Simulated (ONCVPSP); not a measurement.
# Sn: generating and testing an ONCV potential

Aim: build the potential from the settings below, then test how well it stands in for the atom: other configurations, scattering, ghost states and the plane-wave cutoff that it needs.

Program: ONCVPSP 4.0.1. Reference atom: PBE, scalar-relativistic, spherical and spin-unpolarised. All values are calculated.

**1. Settings**

The settings as typed:

| Quantity | Value |
| --- | --- |
| element | tin (Sn, Z = 50) |
| type | optimised norm-conserving Vanderbilt (ONCV) |
| frozen core | [Ar] 3d10 |
| valence charge | 22 |
| reference configuration | 4s2 4p6 4d10 5s2 5p2 |
| partial waves | 4s+5s: rc 1.40 bohr, ncon 3, nbas 8, qcut 11.2 1/bohr, 2 projectors; 4p+5p: rc 1.55 bohr, ncon 3, nbas 6, qcut 7.8 1/bohr, 2 projectors; 4d: rc 1.00 bohr, ncon 5, nbas 8, qcut 8.6 1/bohr, 3 projectors, debl 1 Ha |
| local potential | polynomial inside 0.75 bohr (lpopt 5, dvloc0 3 Ha) |
| core correction | polynomial model core, fcfact 0.7 |

The outer shells as boxes (Hund's rule for the drawing; the calculation is spin-unpolarised):

```
[Ar] core
3d [↑↓][↑↓][↑↓][↑↓][↑↓]
4s [↑↓]
4p [↑↓][↑↓][↑↓]
4d [↑↓][↑↓][↑↓][↑↓][↑↓]
5s [↑↓]
5p [↑ ][↑ ][  ]
```

An earlier all-electron run gives the scale for the radii.

All-electron outer shells of the reference configuration (PBE, scalar-relativistic, ld1.x):

```tsv
shell	level (eV)	outermost node (bohr)	outermost maximum (bohr)
3p	-698.81	0.14	0.30
3d	-473.43	–	0.25
4s	-133.93	0.40	0.74
4p	-89.70	0.41	0.79
4d	-25.84	0.39	0.88
5s	-10.55	0.98	2.01
5p	-3.69	1.09	2.55
```

**2. Generating the potential**

Input file Sn.dat:

```
# ATOM AND REFERENCE CONFIGURATION
# atsym  z   nc   nv     iexc    psfile
  Sn 50.00    6    5        4      upf
#
#   n    l    f
    1    0    2.00
    2    0    2.00
    2    1    6.00
    3    0    2.00
    3    1    6.00
    3    2   10.00
    4    0    2.00
    4    1    6.00
    4    2   10.00
    5    0    2.00
    5    1    2.00
#
# PSEUDOPOTENTIAL AND OPTIMIZATION
# lmax
    2
#
#   l,   rc,      ep,       ncon, nbas, qcut
    0    1.40    0.00    3    8   11.20
    1    1.55    0.00    3    6    7.80
    2    1.00    0.00    5    8    8.60
#
# LOCAL POTENTIAL
# lloc, lpopt,  rc(5),   dvloc0
    4    5    0.75    3.00
#
# VANDERBILT-KLEINMAN-BYLANDER PROJECTORs
# l, nproj, debl
    0    2    1.20
    1    2    0.90
    2    3    1.00
#
# MODEL CORE CHARGE
# icmod, fcfact, rcfact
    1    0.70    0.00
#
# LOG DERIVATIVE ANALYSIS
# epsh1, epsh2, depsh
   -6.00    5.00    0.04
#
# OUTPUT GRID
# rlmax, drl
    6.00    0.01
#
# TEST CONFIGURATIONS
# ncnf
    4
# nvcnf
#   n    l    f
    5
    4    0    2.00
    4    1    6.00
    4    2   10.00
    5    0    2.00
    5    1    1.00
#
    5
    4    0    2.00
    4    1    6.00
    4    2   10.00
    5    0    2.00
    5    1    0.00
#
    5
    4    0    2.00
    4    1    6.00
    4    2   10.00
    5    0    1.00
    5    1    0.00
#
    5
    4    0    2.00
    4    1    5.00
    4    2   10.00
    5    0    2.00
    5    1    2.00
#
```

On the command line:

```bash
$ oncvpsp.x < Sn.dat > Sn.out
```

Output in Sn.out (without the consistency checks and plot data):

```text
ONCVPSP  (Optimized Norm-Conservinng Vanderbilt PSeudopotential)
scalar-relativistic version 4.0.1

#   n    l    f        energy (Ha)
    1    0    2.00    -1.0662547E+03
    2    0    2.00    -1.6096598E+02
    2    1    6.00    -1.4449653E+02
    3    0    2.00    -3.1062333E+01
    3    1    6.00    -2.5680795E+01
    3    2   10.00    -1.7397997E+01
    4    0    2.00    -4.9218508E+00
    4    1    6.00    -3.2964217E+00
    4    2   10.00    -9.4956597E-01
    5    0    2.00    -3.8767815E-01
    5    1    2.00    -1.3576403E-01

Reference configufation results
  iterations    25
  all-electron total energy (Ha)   -6.17720227D+03

Begin loop to  construct optimized pseudo wave functions
and semi-local pseudopoentials for all angular momenta

Calculating optimized projector #   1

 for l=   0

    Fraction of norm inside rc  0.967094
    Optimizing pswf for qcut=  11.21 a_B^-1,  ecut=  62.81 Ha
    Residual kinetic energy error=  2.81D-08 Ha

    Energy error per electron        Cutoff
         Ha          eV             Ha
         0.01000     0.27211       30.85
         0.00100     0.02721       39.19
         0.00010     0.00272       46.07
         0.00001     0.00027       51.38

Calculating optimized projector #   2

 for l=   0

    Fraction of norm inside rc  0.086363
    Optimizing pswf for qcut=  11.21 a_B^-1,  ecut=  62.81 Ha
    Residual kinetic energy error=  1.36D-08 Ha

    Energy error per electron        Cutoff
         Ha          eV             Ha
         0.01000     0.27211       25.58
         0.00100     0.02721       35.73
         0.00010     0.00272       43.66
         0.00001     0.00027       49.94

Calculating optimized projector #   1

 for l=   1

    Fraction of norm inside rc  0.966058
    Optimizing pswf for qcut=   7.80 a_B^-1,  ecut=  30.44 Ha
    Residual kinetic energy error=  4.70D-06 Ha

    Energy error per electron        Cutoff
         Ha          eV             Ha
         0.01000     0.27211       18.74
         0.00100     0.02721       22.95
         0.00010     0.00272       26.42
         0.00001     0.00027       29.84

Calculating optimized projector #   2

 for l=   1

    Fraction of norm inside rc  0.048605
    Optimizing pswf for qcut=   7.80 a_B^-1,  ecut=  30.44 Ha
    Residual kinetic energy error=  6.84D-07 Ha

    Energy error per electron        Cutoff
         Ha          eV             Ha
         0.01000     0.27211       13.99
         0.00100     0.02721       19.28
         0.00010     0.00272       23.51
         0.00001     0.00027       26.91

   Wellstate for l =  2  n =  5
     eigenvalue =   0.0504
     asymptotic potential =   0.5504
     half-point radius = 22.5809

   Wellstate for l =  2  n =  6
     eigenvalue =   1.0504
     asymptotic potential =   1.5504
     half-point radius =  5.0861

Calculating optimized projector #   1

 for l=   2

    Fraction of norm inside rc  0.473132
    Optimizing pswf for qcut=   8.61 a_B^-1,  ecut=  37.04 Ha
    Residual kinetic energy error=  7.75D-03 Ha

    Energy error per electron        Cutoff
         Ha          eV             Ha
         0.01000     0.27211       35.82
         0.00100     0.02721       75.63
         0.00010     0.00272      190.80
         0.00001     0.00027      224.44

Calculating optimized projector #   2

 for l=   2

    Fraction of norm inside rc  0.003380
    Optimizing pswf for qcut=   8.61 a_B^-1,  ecut=  37.04 Ha
    Residual kinetic energy error=  8.22D-05 Ha

    Energy error per electron        Cutoff
         Ha          eV             Ha
         0.01000     0.27211       12.32
         0.00100     0.02721       24.80
         0.00010     0.00272       36.14
         0.00001     0.00027       46.02

Calculating optimized projector #   3

 for l=   2

    Fraction of norm inside rc  0.035975
    Optimizing pswf for qcut=   8.61 a_B^-1,  ecut=  37.04 Ha
    Residual kinetic energy error=  1.45D-03 Ha

    Energy error per electron        Cutoff
         Ha          eV             Ha
         0.01000     0.27211       27.05
         0.00100     0.02721       38.90
         0.00010     0.00272       50.95
         0.00001     0.00027      146.14

Construct Vanderbilt / Kleinmman-Bylander projectors

B matrix Hermiticity error, ll=   0
   1   2    8.2291E-04

  Orthonormal projector coefficients  2.4945E+01  2.9790E+00

B matrix Hermiticity error, ll=   1
   1   2    3.6550E-04

  Orthonormal projector coefficients  1.4692E+01  1.7783E+00

B matrix Hermiticity error, ll=   2
   1   2    3.1422E-05
   1   3   -2.1967E-04
   2   3    9.9845E-06

  Orthonormal projector coefficients -1.3518E+02  8.1590E+00  2.7624E+00

Model core correction analysis
  based on d2Exc/dn_idn_j

d2excae - all-electron derivatives

   -3.539048D-02   -3.210869D-02   -2.342776D-02   -2.070664D-03
   -1.078612D-03
   -3.212788D-02   -3.022726D-02   -2.338785D-02   -1.942814D-03
   -9.101672D-04
   -2.356512D-02   -2.355825D-02   -2.088721D-02   -1.987199D-03
   -6.307094D-04
   -2.402211D-03   -2.480249D-03   -2.892069D-03   -9.549867D-04
   -2.035904D-04
   -1.212622D-03   -1.133473D-03   -1.040207D-03   -3.094463D-04
   -8.441579D-05

d2excps - pseudofunction derivatives with no core correction

   -4.039166D-02   -3.592891D-02   -2.528483D-02   -2.717783D-03
   -1.363247D-03
   -3.594829D-02   -3.314914D-02   -2.509616D-02   -2.458363D-03
   -1.133271D-03
   -2.542225D-02   -2.526654D-02   -2.228381D-02   -2.160195D-03
   -7.229414D-04
   -3.049271D-03   -2.995810D-03   -3.065154D-03   -1.022927D-03
   -2.356572D-04
   -1.497266D-03   -1.356576D-03   -1.132469D-03   -3.415402D-04
   -9.927701D-05

rms 2nd derivative error    1.779190E-03

Polynomial model core charge

d2excps - pseudofunction derivatives with core correction

   -3.268338D-02   -3.044372D-02   -2.352684D-02   -1.839306D-03
   -9.798180D-04
   -3.046286D-02   -2.913337D-02   -2.374857D-02   -1.826625D-03
   -8.513286D-04
   -2.366408D-02   -2.391887D-02   -2.180819D-02   -1.941324D-03
   -6.223805D-04
   -2.170764D-03   -2.363971D-03   -2.846164D-03   -9.275282D-04
   -1.936221D-04
   -1.113785D-03   -1.074590D-03   -1.031855D-03   -2.994915D-04
   -8.041043D-05

rms 2nd derivative error    7.839210E-04

Pseudoatom total energy -215.030111

Diagnostic tests using Vanderbilt-Kleinman-Bylander pseudopotentials
  1 or more projectors used as specified by nproj input data

   l    rcore       rmatch      e in        delta e   norm test  slope test

   0   1.4015216   1.4440749  -4.9218508   0.0000035   1.0002627   1.0002381
   0   1.4015216   1.4440749  -0.3876781   0.0000098   1.0000605   1.0000445

   1   1.5515489   1.5986573  -3.2964217  -0.0000038   1.0002170   1.0002069
   1   1.5515489   1.5986573  -0.1357640   0.0000081   1.0000662   1.0000368

   2   1.0025658   1.0330059  -0.9495660   0.0000259   1.0001813   1.0002356
   2   1.0025658   1.0330059   0.0504340   0.0000567   1.0004061   1.0004061
   2   1.0025658   1.0330059   1.0504340   0.0000554   1.0004739   1.0004739

 Testing for bound ghosts
   n   l    E NL Schr. Eq   E Basis Diag.   E Cutoff

   1   0       -4.921847       -4.921842    134.90
   2   0       -0.387668       -0.336876    134.90

   2   1       -3.296425       -3.296403     65.24
   3   1       -0.135756       -0.052209     65.24

       2                      -13.968476    440.20  WARNING - GHOST(-)
   3   2       -0.949540       -0.937422    440.20

 Testing for highly-localized positive-energy ghosts
       l    <radius>/rc     E Basis Diag.   E Cutoff

       0        0.241661        3.848219    134.90  WARNING - GHOST(+)

       2        0.680227       79.683552    440.20  WARNING - GHOST(+)

Test configuration 0

   n   l     f        eae           eps        diff
   1   0  2.0000-1066.25467375
   2   0  2.0000 -160.96597558
   2   1  6.0000 -144.49652697
   3   0  2.0000  -31.06233310
   3   1  6.0000  -25.68079503
   3   2 10.0000  -17.39799707
   4   0  2.0000   -4.92185075   -4.92184722    3.53D-06
   4   1  6.0000   -3.29642165   -3.29642549   -3.84D-06
   4   2 10.0000   -0.94956597   -0.94954008    2.59D-05
   5   0  2.0000   -0.38767815   -0.38766835    9.80D-06
   5   1  2.0000   -0.13576403   -0.13575594    8.09D-06

    Total energies and differences
      AE_ref= -6.17720227D+03  AE_tst= -6.17720227D+03  dif=  0.00D+00
      PS_ref= -2.15030111D+02  PS_tst= -2.15030111D+02  dif=  1.14D-13
      PSP excitation error= -1.14D-13

Test configuration 1

   n   l     f        eae           eps        diff
   1   0  2.0000-1066.55068153
   2   0  2.0000 -161.26053810
   2   1  6.0000 -144.79125816
   3   0  2.0000  -31.35649982
   3   1  6.0000  -25.97497354
   3   2 10.0000  -17.69213282
   4   0  2.0000   -5.21546190   -5.21558169   -1.20D-04
   4   1  6.0000   -3.59004514   -3.59012677   -8.16D-05
   4   2 10.0000   -1.24234697   -1.24232045    2.65D-05
   5   0  2.0000   -0.65457098   -0.65456233    8.65D-06
   5   1  1.0000   -0.37688501   -0.37687388    1.11D-05

    Total energies and differences
      AE_ref= -6.17720227D+03  AE_tst= -6.17694963D+03  dif=  2.53D-01
      PS_ref= -2.15030111D+02  PS_tst= -2.14777420D+02  dif=  2.53D-01
      PSP excitation error= -4.90D-05

Test configuration 2

   n   l     f        eae           eps        diff
   1   0  2.0000-1066.90399174
   2   0  2.0000 -161.61071842
   2   1  6.0000 -145.14177741
   3   0  2.0000  -31.70583312
   3   1  6.0000  -26.32432809
   3   2 10.0000  -18.04140377
   4   0  2.0000   -5.56333951   -5.56376052   -4.21D-04
   4   1  6.0000   -3.93780369   -3.93807546   -2.72D-04
   4   2 10.0000   -1.58788824   -1.58787002    1.82D-05
   5   0  2.0000   -0.95884427   -0.95885588   -1.16D-05

    Total energies and differences
      AE_ref= -6.17720227D+03  AE_tst= -6.17643687D+03  dif=  7.65D-01
      PS_ref= -2.15030111D+02  PS_tst= -2.14264540D+02  dif=  7.66D-01
      PSP excitation error= -1.67D-04

Test configuration 3

   n   l     f        eae           eps        diff
   1   0  2.0000-1067.35626714
   2   0  2.0000 -162.05694049
   2   1  6.0000 -145.58836272
   3   0  2.0000  -32.15155356
   3   1  6.0000  -26.77004380
   3   2 10.0000  -18.48691268
   4   0  2.0000   -6.00630796   -6.00745364   -1.15D-03
   4   1  6.0000   -4.38002415   -4.38071351   -6.89D-04
   4   2 10.0000   -2.02354475   -2.02353170    1.30D-05
   5   0  1.0000   -1.32156155   -1.32167669   -1.15D-04

    Total energies and differences
      AE_ref= -6.17720227D+03  AE_tst= -6.17529867D+03  dif=  1.90D+00
      PS_ref= -2.15030111D+02  PS_tst= -2.13126068D+02  dif=  1.90D+00
      PSP excitation error= -4.38D-04

Test configuration 4

   n   l     f        eae           eps        diff
   1   0  2.0000-1066.99737308
   2   0  2.0000 -161.66280967
   2   1  6.0000 -145.19797209
   3   0  2.0000  -31.74314522
   3   1  6.0000  -26.36190488
   3   2 10.0000  -18.07856901
   4   0  2.0000   -5.53017154   -5.53510792   -4.94D-03
   4   1  5.0000   -3.88993609   -3.89330490   -3.37D-03
   4   2 10.0000   -1.50045114   -1.50013816    3.13D-04
   5   0  2.0000   -0.74459273   -0.74476206   -1.69D-04
   5   1  2.0000   -0.43666546   -0.43678659   -1.21D-04

    Total energies and differences
      AE_ref= -6.17720227D+03  AE_tst= -6.17361841D+03  dif=  3.58D+00
      PS_ref= -2.15030111D+02  PS_tst= -2.11442412D+02  dif=  3.59D+00
      PSP excitation error= -3.84D-03
```

Wall time 5.8 s (1 thread, shared host).

All-electron and pseudo partial waves u(r) = r·R(r), from the program's wave files:

```tsv
r (bohr)	4p AE	4p PS	4d AE	4d PS
0.078	0.4095	0.0311	-0.1972	0.0045
0.155	-0.2450	0.1189	-0.4919	0.0321
0.232	-0.6601	0.2536	-0.5193	0.0963
0.310	-0.5335	0.4220	-0.3120	0.2037
0.388	-0.1104	0.6041	-0.0008	0.3517
0.465	0.3573	0.7786	0.3109	0.5237
0.542	0.7472	0.9314	0.5770	0.6946
0.620	1.0198	1.0512	0.7816	0.8391
0.698	1.1704	1.1276	0.9194	0.9421
0.775	1.2218	1.1584	0.9984	1.0043
0.852	1.2030	1.1473	1.0318	1.0324
0.930	1.1370	1.0995	1.0306	1.0305
1.008	1.0437	1.0241	1.0046	1.0044
1.085	0.9391	0.9320	0.9626	0.9624
1.162	0.8318	0.8313	0.9105	0.9103
1.240	0.7265	0.7282	0.8520	0.8518
1.318	0.6282	0.6298	0.7911	0.7910
1.395	0.5401	0.5408	0.7309	0.7308
1.472	0.4615	0.4616	0.6721	0.6720
1.550	0.3915	0.3914	0.6151	0.6150
1.628	0.3306	0.3306	0.5612	0.5611
1.705	0.2789	0.2789	0.5114	0.5114
1.782	0.2346	0.2345	0.4652	0.4651
1.860	0.1964	0.1963	0.4219	0.4218
1.938	0.1640	0.1640	0.3821	0.3821
2.015	0.1371	0.1371	0.3462	0.3461
```

Densities times 4π (e/bohr³); a dash where the program caps the true core:

```tsv
r (bohr)	pseudo valence	true core	model core
0.078	4.407	–	710.8
0.232	13.96	–	567.8
0.388	30.12	280.8	235.9
0.542	42.32	41.6	41.6
0.698	40.46	5.034	5.034
0.852	29.51	0.5946	0.5946
1.008	18.01	0.06861	0.06861
1.162	10.11	0.008344	0.008344
1.318	5.539	0.001017	0.001017
1.472	3.172	0.0001309	0.0001309
1.628	1.922	1.672e-05	1.672e-05
1.782	1.255	2.255e-06	2.255e-06
1.938	0.8673	3e-07	3e-07
```

**3. Transferability, from the output's test configurations**

Energies count from the reference configuration 4s2 4p6 4d10 5s2 5p2; the error is all-electron less pseudo.

```csv
valence configuration,charge,ΔE all-electron (eV),error AE − PS (meV)
4s2 4p6 4d10 5s2 5p1,+1,6.875,-1.3
4s2 4p6 4d10 5s2 5p0,+2,20.828,-4.5
4s2 4p6 4d10 5s1 5p0,+3,51.800,-12
4s2 4p5 4d10 5s2 5p2,+1,97.522,-104
```

**4. Does it scatter like the atom?**

Taken from the files of the generation run. The phase is arctan(r·R′/R) of the radial function R, unwrapped, with energies in Ha. A pole is an energy at which the radial function vanishes at the test radius. The pseudo phase is shifted by a multiple of π to meet the all-electron one at the reference energy. Levels narrower than the energy grid can be missing from the poles. The last column is the largest difference on the grid between −0.5 and +0.5 Ha.

```tsv
channel	radius (bohr)	reference (Ha)	poles AE	poles PS	window around the reference with phases within 0.05 rad (Ha)	largest difference near zero (rad)
s	1.42	-0.39	-4.47	-4.47, 3.81	below 3.6	0.001
p	1.57	-0.14	-2.96	-2.96	the whole range	0.000
d	1.01	-0.95	4.38	4.38	the whole range	0.000
```

Phases (rad) along the scan:

```tsv
E (Ha)	s AE	s PS	p AE	p PS
-5.96	0.830	0.829	1.277	1.277
-5.40	-0.477	-0.477	1.235	1.235
-4.84	-1.413	-1.413	1.160	1.160
-4.28	-1.620	-1.620	0.974	0.973
-3.72	-1.715	-1.715	-0.171	-0.171
-3.16	-1.782	-1.782	-1.463	-1.463
-2.60	-1.843	-1.843	-1.680	-1.680
-2.04	-1.909	-1.909	-1.783	-1.783
-1.48	-1.990	-1.990	-1.868	-1.868
-0.92	-2.103	-2.103	-1.965	-1.965
-0.36	-2.276	-2.276	-2.103	-2.103
0.20	-2.569	-2.569	-2.337	-2.337
0.76	-3.047	-3.048	-2.787	-2.788
1.32	-3.599	-3.602	-3.471	-3.473
1.88	-3.989	-3.994	-3.989	-3.991
2.44	-4.216	-4.224	-4.257	-4.259
3.00	-4.353	-4.366	-4.403	-4.406
3.56	-4.443	-4.480	-4.494	-4.496
4.12	-4.506	-7.604	-4.555	-4.559
4.68	-4.553	-7.680	-4.601	-4.605
```

**5. Convergence and ghost test**

From the same output: the cutoffs (Ha) at which the residual kinetic energy of the hardest occupied pseudo-wave falls to 1 and 0.1 mHa per electron are 76 Ha and 191 Ha.

The program's own ghost test: GHOST(-) flagged for d at -380.1 eV; GHOST(+) flagged for s at 104.7 eV, d at 2168.3 eV.

Cutoff (Ha) at which the first wave of each channel reaches a given error (Ha per electron):

```tsv
error	s	p	d
1.0e-02	30.9	18.7	35.8
3.2e-03	35.2	21.0	41.8
1.0e-03	39.2	22.9	75.6
3.2e-04	42.8	24.9	159.7
1.0e-04	46.1	26.4	190.8
3.2e-05	48.9	27.9	210.1
1.0e-05	51.4	29.8	224.4
```

**6. Results**

```
                                                quantity                               value
  cutoffs for 1 and 0.1 mHa per electron, occupied waves                    76 Ha and 191 Ha
                                            bound ghosts                     d at -380.10 eV
                                          GHOST(+) flags           s at 105 eV, d at 2168 eV
                            largest test error (AE − PS)  -104 meV, for 4s2 4p5 4d10 5s2 5p2
largest phase difference near zero energy, channels read                           0.001 rad
 rms error of d²Exc/dn², without and with the model core                   1.78 and 0.78 mHa
```

What this shows: A bound ghost (d) makes it unfit for use: electrons can fall into a state that the atom doesn't have. By total energies transferability is fair for so large an energy: the largest error is 104 meV on 97.5 eV, for 4s2 4p5 4d10 5s2 5p2. That test lies far up in energy; among those under 40 eV, nearer to bonding, the largest error is 4.5 meV. The potential is very hard: the looser tolerance needs 76 Ha. The tighter tolerance needs 191 Ha, and converged work needs a cutoff nearer that. At the looser tolerance the 4d wave is the slowest; 4s needs 39 Ha. Near zero energy the phases of the channels with partial waves agree within 0.001 rad. The program also flags highly localised states, GHOST(+) (s, d). These are tests on the free atom; a crystal test is still owed.
